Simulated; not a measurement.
# The series with 48 electrons, Gd¹⁶⁺ to At³⁷⁺

What does a rising nuclear charge do to the levels of a fixed set of electrons? The series is run ion by ion, all in [Kr] 4d10 4f2.

Program: a radial shooting solver on a logarithmic mesh, Libxc functionals. Level of theory: scalar-relativistic Kohn-Sham, SCAN, spin-unpolarised, spherical densities, finite nucleus. These are calculated values, not measurements, unless marked.

### Step 1. The system

```
electrons     : 48
ions          : Gd¹⁶⁺, Tb¹⁷⁺, Dy¹⁸⁺, Ho¹⁹⁺, Er²⁰⁺, Tm²¹⁺, Yb²²⁺, Lu²³⁺, Hf²⁴⁺, Ta²⁵⁺, W²⁶⁺, Re²⁷⁺, Os²⁸⁺, Ir²⁹⁺, Pt³⁰⁺, Au³¹⁺, Hg³²⁺, Tl³³⁺, Pb³⁴⁺, Bi³⁵⁺, Po³⁶⁺, At³⁷⁺
configuration : [Kr] 4d10 4f2
```

The outer shells:

[Kr] 4d10 4f2
```
[Kr] core
4d [↑↓][↑↓][↑↓][↑↓][↑↓]
4f [↑ ][↑ ][  ][  ][  ][  ][  ]
```

In the logs a row gives level, spin channel, occupation and eigenvalue; Etot, Ekin, Encl (electron-nucleus), Eh (Hartree) and Exc are energies, all in hartree; err is the last residual, it the number of iterations.

### Step 2. Gd¹⁶⁺

The run's settings:

```text
Z 64
configuration [Kr] 4d10 4f2
relativity scalar-relativistic
functional scan,scan
spin unpolarised
nucleus finite rms 5.1569 fm
c 137.035999084
```

The program printed:

```text
1s      1   2.0000       -1856.68851203
2s      1   2.0000        -318.19094466
2p      1   6.0000        -284.43107724
3s      1   2.0000         -81.01450703
3p      1   6.0000         -70.47432964
3d      1  10.0000         -56.57913591
4s      1   2.0000         -26.22873234
4p      1   6.0000         -22.63955050
4d      1  10.0000         -17.64564529
4f      1   2.0000         -12.11916135
Etot -11189.798029961223
Ekin 12020.529572372943
Encl -26659.82533733238
Eh 3686.6927855139375
Exc -237.19505051572315
err 3.860220584559327e-06
it 11
```

4f is the highest filled level (-329.78 eV).

Sizes of the orbitals, from the radial functions (bohr):

```
level  occupation  energy (eV)      <r>  outermost maximum (interpolated)  90 % within  nodes
   2p           6      -7739.8  0.08237                            0.0640        0.134      0
   3s           2      -2204.5   0.2437                             0.224        0.357      2
   3p           6      -1917.7   0.2425                             0.220        0.363      1
   3d          10      -1539.6   0.2210                             0.180        0.344      0
   4s           2      -713.72   0.5411                             0.511        0.772      3
   4p           6      -616.05   0.5667                             0.531        0.817      2
   4d          10      -480.16   0.5970                             0.545        0.882      1
   4f           2      -329.78   0.6290                             0.511        0.974      0
```

The radial density on a logarithmic grid:

```
r (bohr)  4πr²ρ (e/bohr)
0.000891           3.408
 0.00130           6.292
 0.00189           11.34
 0.00275           19.73
 0.00401           32.63
 0.00584           50.17
 0.00857           69.86
  0.0125           83.46
  0.0182           83.78
  0.0265           75.95
  0.0386           82.79
  0.0562           108.1
  0.0818           107.7
   0.120           85.76
   0.175           98.99
   0.255           74.44
   0.371           38.90
   0.541           45.89
   0.787           19.69
    1.15           1.991
    1.68         0.03691
```

### Step 3. Tb¹⁷⁺

The run's settings:

```text
Z 65
configuration [Kr] 4d10 4f2
relativity scalar-relativistic
functional scan,scan
spin unpolarised
nucleus finite rms 5.06 fm
c 137.035999084
```

The program printed:

```text
1s      1   2.0000       -1923.09720802
2s      1   2.0000        -331.96282433
2p      1   6.0000        -296.46661078
3s      1   2.0000         -85.60098672
3p      1   6.0000         -74.57027068
3d      1  10.0000         -60.21452306
4s      1   2.0000         -28.29038878
4p      1   6.0000         -24.51798639
4d      1  10.0000         -19.31491088
4f      1   2.0000         -13.55804381
Etot -11613.32253529424
Ekin 12505.80188906729
Encl -27651.35377659253
Eh 3774.6428617551974
Exc -242.41350952419995
err 3.686751814557191e-06
it 11
```

Highest occupied level: 4f at -368.93 eV.

### Step 4. Dy¹⁸⁺

The run's settings:

```text
Z 66
configuration [Kr] 4d10 4f2
relativity scalar-relativistic
functional scan,scan
spin unpolarised
nucleus finite rms 5.2218 fm
c 137.035999084
```

The program printed:

```text
1s      1   2.0000       -1990.90358853
2s      1   2.0000        -346.10658647
2p      1   6.0000        -308.79100613
3s      1   2.0000         -90.33648008
3p      1   6.0000         -78.79394799
3d      1  10.0000         -63.96635879
4s      1   2.0000         -30.42980636
4p      1   6.0000         -26.46682817
4d      1  10.0000         -21.05078705
4f      1   2.0000         -15.06452004
Etot -12045.78225502979
Ekin 13003.467466823755
Encl -28664.25518610488
Eh 3862.6535017758747
Exc -247.6480375245378
err 3.370182234564003e-06
it 11
```

4f is the highest filled level (-409.93 eV).

### Step 5. Ho¹⁹⁺

The run's settings:

```text
Z 67
configuration [Kr] 4d10 4f2
relativity scalar-relativistic
functional scan,scan
spin unpolarised
nucleus finite rms 5.2022 fm
c 137.035999084
```

The program printed:

```text
1s      1   2.0000       -2060.18655483
2s      1   2.0000        -360.63542528
2p      1   6.0000        -321.40488203
3s      1   2.0000         -95.22385806
3p      1   6.0000         -83.14532114
3d      1  10.0000         -67.83428729
4s      1   2.0000         -32.64761642
4p      1   6.0000         -28.48589271
4d      1  10.0000         -22.85296109
4f      1   2.0000         -16.63798103
Etot -12487.393782926794
Ekin 13514.430094297222
Encl -29699.679143181675
Eh 3950.756963920304
Exc -252.90169796264462
err 3.1662268272901663e-06
it 11
```

4f is the highest filled level (-452.74 eV).

### Step 6. Er²⁰⁺

The run's settings:

```text
Z 68
configuration [Kr] 4d10 4f2
relativity scalar-relativistic
functional scan,scan
spin unpolarised
nucleus finite rms 5.2516 fm
c 137.035999084
```

The program printed:

```text
1s      1   2.0000       -2130.92847272
2s      1   2.0000        -375.55005939
2p      1   6.0000        -334.30950727
3s      1   2.0000        -100.26338918
3p      1   6.0000         -87.62458479
3d      1  10.0000         -71.81818557
4s      1   2.0000         -34.94385332
4p      1   6.0000         -30.57510257
4d      1  10.0000         -24.72120784
4f      1   2.0000         -18.27792482
Etot -12938.142860614324
Ekin 14038.569450687739
Encl -30757.5062305899
Eh 4038.968415217497
Exc -258.17449592965625
err 2.9671350091536537e-06
it 11
```

Highest occupied level: 4f at -497.37 eV.

### Step 7. Tm²¹⁺

The run's settings:

```text
Z 69
configuration [Kr] 4d10 4f2
relativity scalar-relativistic
functional scan,scan
spin unpolarised
nucleus finite rms 5.2256 fm
c 137.035999084
```

The program printed:

```text
1s      1   2.0000       -2203.17433666
2s      1   2.0000        -390.85962089
2p      1   6.0000        -347.50579244
3s      1   2.0000        -105.45722548
3p      1   6.0000         -92.23189158
3d      1  10.0000         -75.91762674
4s      1   2.0000         -37.31908746
4p      1   6.0000         -32.73441741
4d      1  10.0000         -26.65533484
4f      1   2.0000         -19.98398347
Etot -13398.164689038009
Ekin 14576.45320788919
Encl -31838.460524843184
Eh 4127.310968435859
Exc -263.46834051987423
err 2.8700425267070607e-06
it 11
```

Highest occupied level: 4f at -543.79 eV.

### Step 8. Yb²²⁺

The run's settings:

```text
Z 70
configuration [Kr] 4d10 4f2
relativity scalar-relativistic
functional scan,scan
spin unpolarised
nucleus finite rms 5.3108 fm
c 137.035999084
```

The program printed:

```text
1s      1   2.0000       -2276.90815653
2s      1   2.0000        -406.56525535
2p      1   6.0000        -360.99511594
3s      1   2.0000        -110.80579655
3p      1   6.0000         -96.96752285
3d      1  10.0000         -80.13261865
4s      1   2.0000         -39.77345828
4p      1   6.0000         -34.96383972
4d      1  10.0000         -28.65518181
4f      1   2.0000         -21.75558052
Etot -13867.450847249313
Ekin 15127.974895060794
Encl -32942.44001720352
Eh 4215.797491917845
Exc -268.78321702443384
err 1.681348710594099e-06
it 12
```

4f is the highest filled level (-592.00 eV).

### Step 9. Lu²³⁺

The run's settings:

```text
Z 71
configuration [Kr] 4d10 4f2
relativity scalar-relativistic
functional scan,scan
spin unpolarised
nucleus finite rms 5.37 fm
c 137.035999084
```

The program printed:

```text
1s      1   2.0000       -2352.17739427
2s      1   2.0000        -422.67683700
2p      1   6.0000        -374.77854813
3s      1   2.0000        -116.31154205
3p      1   6.0000        -101.83176643
3d      1  10.0000         -84.46288525
4s      1   2.0000         -42.30769123
4p      1   6.0000         -37.26342610
4d      1  10.0000         -30.72063858
4f      1   2.0000         -23.59257524
Etot -14346.144900045272
Ekin 15693.739508610961
Encl -34070.2104377431
Eh 4304.446974429433
Exc -274.1209453425634
err 1.6007722727508602e-06
it 12
```

The top filled level is 4f, -641.99 eV.

### Step 10. Hf²⁴⁺

The run's settings:

```text
Z 72
configuration [Kr] 4d10 4f2
relativity scalar-relativistic
functional scan,scan
spin unpolarised
nucleus finite rms 5.347 fm
c 137.035999084
```

The program printed:

```text
1s      1   2.0000       -2429.02106249
2s      1   2.0000        -439.20339459
2p      1   6.0000        -388.85730132
3s      1   2.0000        -121.97674084
3p      1   6.0000        -106.82494462
3d      1  10.0000         -88.90842755
4s      1   2.0000         -44.92248530
4p      1   6.0000         -39.63324584
4d      1  10.0000         -32.85160269
4f      1   2.0000         -25.49463479
Etot -14834.37318918769
Ekin 16274.26780309536
Encl -35222.43439256209
Eh 4393.276422836385
Exc -279.4830225573435
err 1.5509222061613421e-06
it 12
```

4f is the highest filled level (-693.74 eV).

### Step 11. Ta²⁵⁺

The run's settings:

```text
Z 73
configuration [Kr] 4d10 4f2
relativity scalar-relativistic
functional scan,scan
spin unpolarised
nucleus finite rms 5.3507 fm
c 137.035999084
```

The program printed:

```text
1s      1   2.0000       -2507.43644805
2s      1   2.0000        -456.14832085
2p      1   6.0000        -403.23281119
3s      1   2.0000        -127.80246991
3p      1   6.0000        -111.94747559
3d      1  10.0000         -93.46908617
4s      1   2.0000         -47.61824840
4p      1   6.0000         -42.07341657
4d      1  10.0000         -35.04800968
4f      1   2.0000         -27.46152365
Etot -15332.159953226934
Ekin 16869.61834908802
Encl -36399.20531491537
Eh 4482.296757576112
Exc -284.8697449756948
err 1.5180203290784158e-06
it 12
```

The top filled level is 4f, -747.27 eV.

### Step 12. W²⁶⁺

The run's settings:

```text
Z 74
configuration [Kr] 4d10 4f2
relativity scalar-relativistic
functional scan,scan
spin unpolarised
nucleus finite rms 5.3658 fm
c 137.035999084
```

The program printed:

```text
1s      1   2.0000       -2587.45063551
2s      1   2.0000        -473.51933321
2p      1   6.0000        -417.90646667
3s      1   2.0000        -133.79079839
3p      1   6.0000        -117.19978584
3d      1  10.0000         -98.14493168
4s      1   2.0000         -50.39567299
4p      1   6.0000         -44.58407229
4d      1  10.0000         -37.30980866
4f      1   2.0000         -29.49303069
Etot -15839.604524518774
Ekin 17480.184456274572
Encl -37601.02797199089
Eh 4571.521186741296
Exc -290.28219554375653
err 1.4798727208559293e-06
it 12
```

Highest occupied level: 4f at -802.55 eV.

(Part 1 of 2 ends here.)

Run times: 22 timed runs behind this took 0.07 s of wall time each, on one thread (processor not recorded).
